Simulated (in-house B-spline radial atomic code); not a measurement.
# Cn⁴⁺: excited configurations

Wanted: excitation energies of Cn⁴⁺ as differences of total energies (ΔSCF).

Method: scalar-relativistic (spin-free one-electron X2C) M06-2X, spin-polarised, spherical density, exact exchange averaged over the configuration, Fermi nucleus, basis-set limit. Code: in-house B-spline radial atomic code version 1.

## Step 1: Starting point

* element: copernicium (Z = 112)
* charge: +4
* electrons: 108
* configuration: [Rn] 5f14 6d6 7s2
* Hamiltonian: scalar-relativistic (X2C)
* nucleus: Fermi, rms radius 6.072 fm

The outer shells:

[Rn] 5f14 6d6 7s2
```
[Rn] core
5f [↑↓][↑↓][↑↓][↑↓][↑↓][↑↓][↑↓]
6d [↑↓][↑ ][↑ ][↑ ][↑ ]
7s [↑↓]
```

Where spins are not typed, each open shell is filled with up spins first.

The configuration is taken from the isoelectronic series, and need not be the lowest at this charge.

Settings of the run:

```ini
Z = 112
electrons = 108.0
configuration = [Rn] 5f14 6d6 7s2
hamiltonian = x2c
method = m062x
spin_polarised = True
nucleus = fermi
rms_radius = 6.071585889341805
mass_number = 285
atomic_mass = 285.177227
speed_of_light = 137.035999084
exact_exchange = averaged over the configuration
```

The reference is known from an earlier run: -47024.474799 hartree in all. Up to eight levels, counted from the top:

| orbital | occupation | energy (eV) | <r> (bohr) |
| --- | --- | --- | --- |
| 5f up | 7 | -133.94 | 0.7105 |
| 5f down | 7 | -132.99 | 0.7073 |
| 6p up | 3 | -124.28 | 1.139 |
| 6p down | 3 | -120.78 | 1.122 |
| 6d up | 5 | -60.804 | 1.518 |
| 6d down | 1 | -57.762 | 1.512 |
| 7s up | 1 | -54.678 | 2.012 |
| 7s down | 1 | -50.536 | 2.109 |

## Step 2: [Xe] 4f14 5d10 5f14 6s2 6p5 6d6 6f1 7s2

The settings differ from step 1 so:

```diff
@@ -2,3 +2,3 @@
 electrons = 108.0
-configuration = [Rn] 5f14 6d6 7s2
+configuration = [Xe] 4f14 5d10 5f14 6s2 6p5 6d6 6f1 7s2
 hamiltonian = x2c
```

Launch:

```sh
> python run_scf.py task.json out
```

task.json lists these runs, among others, and the program works through them in turn.

Main fields of the result record, rounded:

```text
status: converged
warnings: ["states collapsed into the nucleus by a negative tau potential were left out of the aufbau"]
iterations: 50
energy [hartree]: {"total": -47020.9214552, "kinetic": 67103.0430235, "nuclear": -130062.232063, "coulomb": 16657.2336317, "exact_exchange": -377.891697798, "xc": -341.074350098}
orbitals [hartree, bohr; first row names the columns]:
  - ["name", "occ", "eps", "<r>"]
  - ["1s up", 1.0, -7044.3346, 0.0087489]
  - ["1s down", 1.0, -7044.3276, 0.0087489]
  - ["2s up", 1.0, -1437.1411, 0.039925]
  - ["2s down", 1.0, -1437.1292, 0.039925]
  - ["2p up", 3.0, -1100.2501, 0.040305]
  - ["2p down", 3.0, -1100.2344, 0.040305]
  - ["3s up", 1.0, -388.2669, 0.10673]
  - ["3s down", 1.0, -388.25526, 0.10673]
  - ["3p up", 3.0, -298.03079, 0.11537]
  - ["3p down", 3.0, -298.01812, 0.11537]
  - ["3d up", 5.0, -235.58301, 0.10814]
  - ["3d down", 5.0, -235.57055, 0.10814]
  - ["4s up", 1.0, -113.17981, 0.22941]
  - ["4s down", 1.0, -113.15975, 0.22941]
  - ["4p up", 3.0, -83.717098, 0.25537]
  - ["4p down", 3.0, -83.695754, 0.25538]
  - ["4d up", 5.0, -60.242529, 0.26618]
  - ["4d down", 5.0, -60.221122, 0.2662]
  - ["5s up", 1.0, -31.337416, 0.4533]
  - ["5s down", 1.0, -31.305751, 0.4533]
  - ["5p up", 3.0, -21.32057, 0.52083]
  - ["5p down", 3.0, -21.280969, 0.5211]
  - ["4f up", 7.0, -39.517894, 0.25281]
  - ["4f down", 7.0, -39.505173, 0.25279]
  - ["5d up", 5.0, -12.78652, 0.59382]
  - ["5d down", 5.0, -12.740097, 0.59359]
  - ["5f up", 7.0, -5.2218071, 0.70813]
  - ["5f down", 7.0, -5.1684221, 0.70332]
  - ["6s up", 1.0, -7.6682891, 0.92455]
  - ["6s down", 1.0, -7.509766, 0.91607]
  - ["6p up", 3.0, -4.8191241, 1.1278]
  - ["6p down", 2.0, -4.6106361, 1.1086]
  - ["6d up", 5.0, -2.4288199, 1.4805]
  - ["6d down", 1.0, -2.2344955, 1.4899]
  - ["6f up", 1.0, -0.912047, 2.5881]
  - ["7s up", 1.0, -2.1292729, 1.9669]
  - ["7s down", 1.0, -1.9477253, 2.0827]
sum_r [bohr^k]: {"-1": 1263.849, "1": 53.33909, "2": 57.49277}
energy_minus_base [hartree]: 3.55334421
```

It took 3.7 s on 1 thread, shared host.

energy_minus_base is the energy less that of the reference run. Meta-GGA runs start from a PBE run whose iterations are not counted.

## Step 3: Run with [Xe] 4f14 5d10 5f14 6s2 6p5 6d7 7s2

The settings differ from step 2 so:

```diff
@@ -2,3 +2,3 @@
 electrons = 108.0
-configuration = [Xe] 4f14 5d10 5f14 6s2 6p5 6d6 6f1 7s2
+configuration = [Xe] 4f14 5d10 5f14 6s2 6p5 6d7 7s2
 hamiltonian = x2c
```

Main fields:

```text
status: converged
warnings: ["states collapsed into the nucleus by a negative tau potential were left out of the aufbau"]
iterations: 66
energy [hartree]: {"total": -47022.1804532, "kinetic": 67104.0286987, "nuclear": -130084.160619, "coulomb": 16677.1290148, "exact_exchange": -378.001634192, "xc": -341.17591367}
orbitals [hartree, bohr; first row names the columns]:
  - ["name", "occ", "eps", "<r>"]
  - ["1s up", 1.0, -7044.1362, 0.0087489]
  - ["1s down", 1.0, -7044.129, 0.0087489]
  - ["2s up", 1.0, -1436.9399, 0.039925]
  - ["2s down", 1.0, -1436.9303, 0.039925]
  - ["2p up", 3.0, -1100.0489, 0.040305]
  - ["2p down", 3.0, -1100.0359, 0.040305]
  - ["3s up", 1.0, -388.07294, 0.10673]
  - ["3s down", 1.0, -388.06337, 0.10673]
  - ["3p up", 3.0, -297.83715, 0.11537]
  - ["3p down", 3.0, -297.82661, 0.11537]
  - ["3d up", 5.0, -235.38816, 0.10814]
  - ["3d down", 5.0, -235.37882, 0.10814]
  - ["4s up", 1.0, -112.98734, 0.22941]
  - ["4s down", 1.0, -112.97085, 0.22941]
  - ["4p up", 3.0, -83.524924, 0.25537]
  - ["4p down", 3.0, -83.507185, 0.25538]
  - ["4d up", 5.0, -60.050285, 0.26618]
  - ["4d down", 5.0, -60.033522, 0.2662]
  - ["5s up", 1.0, -31.146287, 0.45331]
  - ["5s down", 1.0, -31.120515, 0.45333]
  - ["5p up", 3.0, -21.129578, 0.52085]
  - ["5p down", 3.0, -21.097303, 0.52112]
  - ["4f up", 7.0, -39.326221, 0.25281]
  - ["4f down", 7.0, -39.316522, 0.2528]
  - ["5d up", 5.0, -12.595426, 0.5939]
  - ["5d down", 5.0, -12.558147, 0.59373]
  - ["5f up", 7.0, -5.0317378, 0.70878]
  - ["5f down", 7.0, -4.9882934, 0.7056]
  - ["6s up", 1.0, -7.4820724, 0.92589]
  - ["6s down", 1.0, -7.3598923, 0.92161]
  - ["6p up", 3.0, -4.6430117, 1.1325]
  - ["6p down", 2.0, -4.5105029, 1.1211]
  - ["6d up", 5.0, -2.2763215, 1.5007]
  - ["6d down", 2.0, -2.1569833, 1.5077]
  - ["7s up", 1.0, -2.0232888, 2.0004]
  - ["7s down", 1.0, -1.897311, 2.0779]
sum_r [bohr^k]: {"-1": 1264.044, "1": 52.47441, "2": 53.15252}
energy_minus_base [hartree]: 2.29434628
```

Run time: 4.4 s. Hardware: 1 thread, shared host.

## Step 4: Configuration [Xe] 4f14 5d9 5f14 6s2 6p6 6d6 7s2 7d1

The settings differ from step 3 so:

```diff
@@ -2,3 +2,3 @@
 electrons = 108.0
-configuration = [Xe] 4f14 5d10 5f14 6s2 6p5 6d7 7s2
+configuration = [Xe] 4f14 5d9 5f14 6s2 6p6 6d6 7s2 7d1
 hamiltonian = x2c
```

Main fields:

```text
status: converged
iterations: 25
energy [hartree]: {"total": -47012.9269628, "kinetic": 67097.5391598, "nuclear": -130007.874238, "coulomb": 16615.2250427, "exact_exchange": -376.982333408, "xc": -340.834593624}
orbitals [hartree, bohr; first row names the columns]:
  - ["name", "occ", "eps", "<r>"]
  - ["1s up", 1.0, -7044.836, 0.0087489]
  - ["1s down", 1.0, -7044.8361, 0.0087489]
  - ["2s up", 1.0, -1437.6808, 0.039925]
  - ["2s down", 1.0, -1437.6582, 0.039925]
  - ["2p up", 3.0, -1100.7895, 0.040305]
  - ["2p down", 3.0, -1100.7615, 0.040305]
  - ["3s up", 1.0, -388.7676, 0.10672]
  - ["3s down", 1.0, -388.74898, 0.10672]
  - ["3p up", 3.0, -298.52862, 0.11537]
  - ["3p down", 3.0, -298.50961, 0.11536]
  - ["3d up", 5.0, -236.08942, 0.10813]
  - ["3d down", 5.0, -236.06199, 0.10814]
  - ["4s up", 1.0, -113.6561, 0.22938]
  - ["4s down", 1.0, -113.61952, 0.22939]
  - ["4p up", 3.0, -84.187703, 0.25532]
  - ["4p down", 3.0, -84.150953, 0.25533]
  - ["4d up", 5.0, -60.712225, 0.2661]
  - ["4d down", 5.0, -60.664553, 0.2663]
  - ["5s up", 1.0, -31.763564, 0.45277]
  - ["5s down", 1.0, -31.676985, 0.4525]
  - ["5p up", 3.0, -21.719659, 0.51957]
  - ["5p down", 3.0, -21.594379, 0.5195]
  - ["4f up", 7.0, -39.986505, 0.25271]
  - ["4f down", 7.0, -39.958716, 0.25266]
  - ["5d up", 5.0, -13.149765, 0.5908]
  - ["5d down", 4.0, -13.065758, 0.59119]
  - ["5f up", 7.0, -5.5284683, 0.69852]
  - ["5f down", 7.0, -5.4288394, 0.69768]
  - ["6s up", 1.0, -7.8716074, 0.91741]
  - ["6s down", 1.0, -7.7901407, 0.91471]
  - ["6p up", 3.0, -4.967634, 1.1164]
  - ["6p down", 3.0, -4.8194436, 1.1034]
  - ["6d up", 5.0, -2.524021, 1.455]
  - ["6d down", 1.0, -2.4044986, 1.4566]
  - ["7s up", 1.0, -2.1918939, 1.9463]
  - ["7s down", 1.0, -2.0492946, 2.0417]
  - ["7d up", 1.0, -0.95661969, 3.4531]
sum_r [bohr^k]: {"-1": 1263.366, "1": 54.29551, "2": 62.7427}
energy_minus_base [hartree]: 11.5478366
```

Wall time 2.1 s (1 thread, shared host).

Radial density 4πr²n(r) and radial functions P(r) = rR(r):

```csv
r (bohr),4πr²n,5d down,6d down,7d up
0.00150,151.5,0.0003,0.0001,0.0000
0.00241,188.1,0.0010,0.0004,0.0002
0.00387,205.5,0.0032,0.0013,0.0005
0.00622,188.5,0.0102,0.0041,0.0016
0.00998,153.1,0.0316,0.0128,0.0049
0.0160,164.0,0.0914,0.0369,0.0143
0.0257,228.9,0.2359,0.0953,0.0369
0.0413,207.7,0.4917,0.1980,0.0766
0.0663,197.6,0.6760,0.2696,0.1042
0.106,218.5,0.2543,0.0929,0.0354
0.171,163.5,-0.7582,-0.3096,-0.1199
0.274,140.0,-0.4784,-0.1405,-0.0516
0.440,73.99,1.2318,0.5026,0.1938
0.706,49.33,1.2655,-0.0121,-0.0276
1.13,20.39,0.3086,-0.9208,-0.3286
1.82,5.711,0.0156,-0.7101,0.0598
2.92,0.9315,0.0001,-0.1752,0.6309
4.69,0.1618,0.0000,-0.0093,0.3974
7.53,0.001968,0.0000,-0.0001,0.0444
12.1,2.918e-07,0.0000,0.0000,0.0005
```

Clear maxima of the radial density (full grid of the record): 0.0039, 0.033, 0.084, 0.22 bohr.

X-ray form factor of the spherical density:

```
sinθ/λ (1/Å)  f (electrons)
           0        108.000
         0.1        103.882
         0.2         95.108
         0.3         85.490
         0.4         76.542
         0.6         62.371
         0.8         52.195
           1         44.718
         1.4         34.653
         1.8         27.810
         2.5         19.233
           4         11.963
           6          7.414
```

## Step 5: [Rn] 5f14 6d6 6f1 7s1

The settings differ from step 4 so:

```diff
@@ -2,3 +2,3 @@
 electrons = 108.0
-configuration = [Xe] 4f14 5d9 5f14 6s2 6p6 6d6 7s2 7d1
+configuration = [Rn] 5f14 6d6 6f1 7s1
 hamiltonian = x2c
```

Main fields:

```text
status: converged
warnings: ["states collapsed into the nucleus by a negative tau potential were left out of the aufbau"]
iterations: 36
energy [hartree]: {"total": -47023.4462859, "kinetic": 67105.1941345, "nuclear": -130088.28754, "coulomb": 16679.3212278, "exact_exchange": -378.389998721, "xc": -341.284109447}
orbitals [hartree, bohr; first row names the columns]:
  - ["name", "occ", "eps", "<r>"]
  - ["1s up", 1.0, -7044.0894, 0.0087489]
  - ["1s down", 1.0, -7044.0864, 0.0087489]
  - ["2s up", 1.0, -1436.9109, 0.039925]
  - ["2s down", 1.0, -1436.9006, 0.039925]
  - ["2p up", 3.0, -1100.0187, 0.040305]
  - ["2p down", 3.0, -1100.0088, 0.040305]
  - ["3s up", 1.0, -388.04635, 0.10673]
  - ["3s down", 1.0, -388.03815, 0.10673]
  - ["3p up", 3.0, -297.81034, 0.11537]
  - ["3p down", 3.0, -297.8037, 0.11537]
  - ["3d up", 5.0, -235.36315, 0.10814]
  - ["3d down", 5.0, -235.35381, 0.10814]
  - ["4s up", 1.0, -112.96075, 0.22941]
  - ["4s down", 1.0, -112.94704, 0.22941]
  - ["4p up", 3.0, -83.49826, 0.25537]
  - ["4p down", 3.0, -83.485897, 0.25537]
  - ["4d up", 5.0, -60.024147, 0.26618]
  - ["4d down", 5.0, -60.008593, 0.2662]
  - ["5s up", 1.0, -31.121298, 0.45333]
  - ["5s down", 1.0, -31.097687, 0.45333]
  - ["5p up", 3.0, -21.105058, 0.52089]
  - ["5p down", 3.0, -21.078176, 0.52081]
  - ["4f up", 7.0, -39.300548, 0.25281]
  - ["4f down", 7.0, -39.291626, 0.2528]
  - ["5d up", 5.0, -12.571946, 0.59406]
  - ["5d down", 5.0, -12.536689, 0.59426]
  - ["6s up", 1.0, -7.47327, 0.92781]
  - ["6s down", 1.0, -7.4004846, 0.92422]
  - ["6p up", 3.0, -4.6519529, 1.1377]
  - ["6p down", 3.0, -4.5032029, 1.1179]
  - ["5f up", 7.0, -5.0132444, 0.71017]
  - ["5f down", 7.0, -4.9745596, 0.70664]
  - ["6d up", 5.0, -2.3177409, 1.5156]
  - ["6d down", 1.0, -2.1869977, 1.5359]
  - ["6f up", 1.0, -0.8850383, 2.6746]
  - ["7s up", 1.0, -2.0836293, 2.0027]
sum_r [bohr^k]: {"-1": 1264.073, "1": 52.81994, "2": 55.75497}
energy_minus_base [hartree]: 1.02851355
```

Wall time 2.7 s (1 thread, shared host).

## Step 6: Run with [Xe] 4f14 5d9 5f14 6s2 6p6 6d6 7s2 8s1

The settings differ from step 5 so:

```diff
@@ -2,3 +2,3 @@
 electrons = 108.0
-configuration = [Rn] 5f14 6d6 6f1 7s1
+configuration = [Xe] 4f14 5d9 5f14 6s2 6p6 6d6 7s2 8s1
 hamiltonian = x2c
```

Main fields:

```text
status: converged
iterations: 23
energy [hartree]: {"total": -47012.9745041, "kinetic": 67098.0670001, "nuclear": -130005.698207, "coulomb": 16612.5372661, "exact_exchange": -377.045909568, "xc": -340.834654025}
orbitals [hartree, bohr; first row names the columns]:
  - ["name", "occ", "eps", "<r>"]
  - ["1s up", 1.0, -7044.8605, 0.0087489]
  - ["1s down", 1.0, -7044.8594, 0.0087489]
  - ["2s up", 1.0, -1437.7077, 0.039925]
  - ["2s down", 1.0, -1437.6845, 0.039925]
  - ["2p up", 3.0, -1100.8159, 0.040305]
  - ["2p down", 3.0, -1100.7879, 0.040305]
  - ["3s up", 1.0, -388.79426, 0.10672]
  - ["3s down", 1.0, -388.77514, 0.10672]
  - ["3p up", 3.0, -298.55483, 0.11537]
  - ["3p down", 3.0, -298.53578, 0.11536]
  - ["3d up", 5.0, -236.11561, 0.10813]
  - ["3d down", 5.0, -236.08835, 0.10814]
  - ["4s up", 1.0, -113.68237, 0.22938]
  - ["4s down", 1.0, -113.64543, 0.22939]
  - ["4p up", 3.0, -84.21352, 0.25532]
  - ["4p down", 3.0, -84.176817, 0.25533]
  - ["4d up", 5.0, -60.73785, 0.26611]
  - ["4d down", 5.0, -60.690441, 0.26629]
  - ["5s up", 1.0, -31.789973, 0.45275]
  - ["5s down", 1.0, -31.702692, 0.4525]
  - ["5p up", 3.0, -21.74474, 0.51956]
  - ["5p down", 3.0, -21.62003, 0.5195]
  - ["4f up", 7.0, -40.012265, 0.25271]
  - ["4f down", 7.0, -39.984594, 0.25266]
  - ["5d up", 5.0, -13.17425, 0.59081]
  - ["5d down", 4.0, -13.091388, 0.59119]
  - ["5f up", 7.0, -5.5532365, 0.69855]
  - ["5f down", 7.0, -5.4544083, 0.69764]
  - ["6s up", 1.0, -7.8998378, 0.91718]
  - ["6s down", 1.0, -7.8155583, 0.91464]
  - ["6p up", 3.0, -4.9942473, 1.1164]
  - ["6p down", 3.0, -4.8441292, 1.1032]
  - ["6d up", 5.0, -2.5480968, 1.453]
  - ["6d down", 1.0, -2.4278346, 1.4564]
  - ["7s up", 1.0, -2.2177871, 1.9234]
  - ["7s down", 1.0, -2.0735946, 2.0408]
  - ["8s up", 1.0, -1.0059077, 3.8412]
sum_r [bohr^k]: {"-1": 1263.349, "1": 54.64876, "2": 65.54915}
energy_minus_base [hartree]: 11.5002953
```

Wall time 1.9 s (1 thread, shared host).

## Step 7: Energies above the reference

| net move | configuration | 2|M_S|+1 | energy above the reference (eV) | largest <r> (bohr) |
| --- | --- | --- | --- | --- |
| 7s → 6f | [Rn] 5f14 6d6 6f1 7s1 | 7 | 27.987 | 2.67 |
| 6p → 6d | [Xe] 4f14 5d10 5f14 6s2 6p5 6d7 7s2 | 5 | 62.432 | 2.08 |
| 6p → 6f | [Xe] 4f14 5d10 5f14 6s2 6p5 6d6 6f1 7s2 | 7 | 96.691 | 2.59 |
| 5d → 8s | [Xe] 4f14 5d9 5f14 6s2 6p6 6d6 7s2 8s1 | 7 | 312.94 | 3.84 |
| 5d → 7d | [Xe] 4f14 5d9 5f14 6s2 6p6 6d6 7s2 7d1 | 7 | 314.23 | 3.45 |

**Reading.** The energies run from 27.987 eV (7s → 6f) to 314.23 eV (5d → 7d). 3 of them lie more than 60 % above minus the reference's highest level (50.536 eV), in the range where a state can decay by emitting an electron. Two partly filled shells share a symmetry and can mix in the average, which may lower the energy, for: 5d → 8s; 5d → 7d. The reference has 2|M_S|+1 = 5; 4 of the configurations differ from it in spin. These are spherical averages at the typed spins, not spectroscopic levels.
